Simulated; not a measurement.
**SrPr3Hg: a trial structure relaxed**

Aim: relax a trial structure of SrPr3Hg and see where it ends.

Program: an electronic-structure code. Level of theory: DFT PBE, scalar-relativistic, plane waves, PAW; 4f electrons in the core of a trivalent norm-conserving potential. These are calculated values, not measurements.

### Step 1. The starting structure

The structure is cubic, space group Pm-3m (No. 221). Conventional cell: a = 5.343 Å, b = 5.343 Å, c = 5.343 Å, α = 90.00°, β = 90.00°, γ = 90.00°. Sr (site symmetry m-3m) has 12 Pr at 3.78 Å in its first shell of neighbours. Pr (site symmetry 4/mmm) has 2 Hg at 2.67 Å in its first shell of neighbours. Hg (site symmetry m-3m) is surrounded by 6 Pr at 2.67 Å.

As a file:

```
Sr Pr Hg
1.0
     5.34274    0.00000    0.00000
     0.00000    5.34274    0.00000
     0.00000    0.00000    5.34274
Sr Pr Hg
1 3 1
Direct
  0.00000 0.00000 0.00000
  0.00000 0.50000 0.50000
  0.50000 0.00000 0.50000
  0.50000 0.50000 0.00000
  0.50000 0.50000 0.50000
```

A structure generator made this guess: species swapped into a database cell of CsPbCl3 (Pm-3m, No. 221), with Sr on the Cs sites, Hg on the Pb sites and Pr on the Cl sites. Its size is a rough estimate.

### Step 2. The guess as it stands, on a coarse mesh

input.yaml reads:

```yaml
crystal:
  lattice:
    - [5.34273936, 0.0, 0.0]
    - [0.0, 5.34273936, 0.0]
    - [0.0, 0.0, 5.34273936]
  atoms:
    - { symbol: Sr, position: [0.0, 0.0, 0.0] }
    - { symbol: Pr, position: [0.0, 0.5, 0.5] }
    - { symbol: Pr, position: [0.5, 0.0, 0.5] }
    - { symbol: Pr, position: [0.5, 0.5, 0.0] }
    - { symbol: Hg, position: [0.5, 0.5, 0.5] }
basis:
  ecutwfc: 660
kpoints:
  mp_grid: { grid: [4, 4, 4] }
hamiltonian:
  xc: pbe
  pseudopotentials:
    kind: paw
    paw: { Pr: "pseudopotentials/pbe/nc/lanthanide_3plus/Pr.nc.paw" }
scf:
  occupations: { method: gaussian, width: 0.1 }
  lower_state_search: "off"
output:
  forces: true
  stress: true
  eigenvalues: true
```

Run with:

```bash
$ dft run input.yaml --threads 1 --pin off --max-ram 2560MiB --backend cpu --events-out ev --progress --plain --runs-dir out
```

Log (excerpt; [...] marks lines left out):

```text
[...]
SCF converged after 8 iterations
Free energy (F): -20361.400854 eV
[...]
E sigma→0 (E₀):  -20361.386650 eV
Entropy (-TS):   -0.028409 eV (-5.682 meV/atom)
Fermi energy:    12.327034 eV
[...]
--- Forces (eV/Å), atoms counted from 1 ---
  atom   1  Sr    -0.00000000     0.00000000    -0.00000000
  atom   2  Pr     0.00000000    -0.00000000     0.00000000
  atom   3  Pr    -0.00000000     0.00000000     0.00000000
  atom   4  Pr    -0.00000000    -0.00000000    -0.00000000
  atom   5  Hg     0.00000000    -0.00000000     0.00000000
[...]
--- Stress (GPa, compression-positive) ---
       22.430733      -0.000000       0.000000
       -0.000000      22.430733       0.000000
        0.000000       0.000000      22.430733
  P = ⅓ Tr σ = 22.4307 GPa (224.307 kbar)
--- Band table (eV; the first three rows and the last of 10) ---
[...]
```

Run time: 15 s. Hardware: 1 thread of Intel Xeon at 2.50GHz (Skylake/Cascade Lake), shared host; peak memory 0.47 GiB.

From the probe: pressure 22.4 GPa, largest force 0.00 eV/Å, gap on this mesh none (metal). A cheap, loose relaxation comes first.

(Part 1 of 3 ends here.)
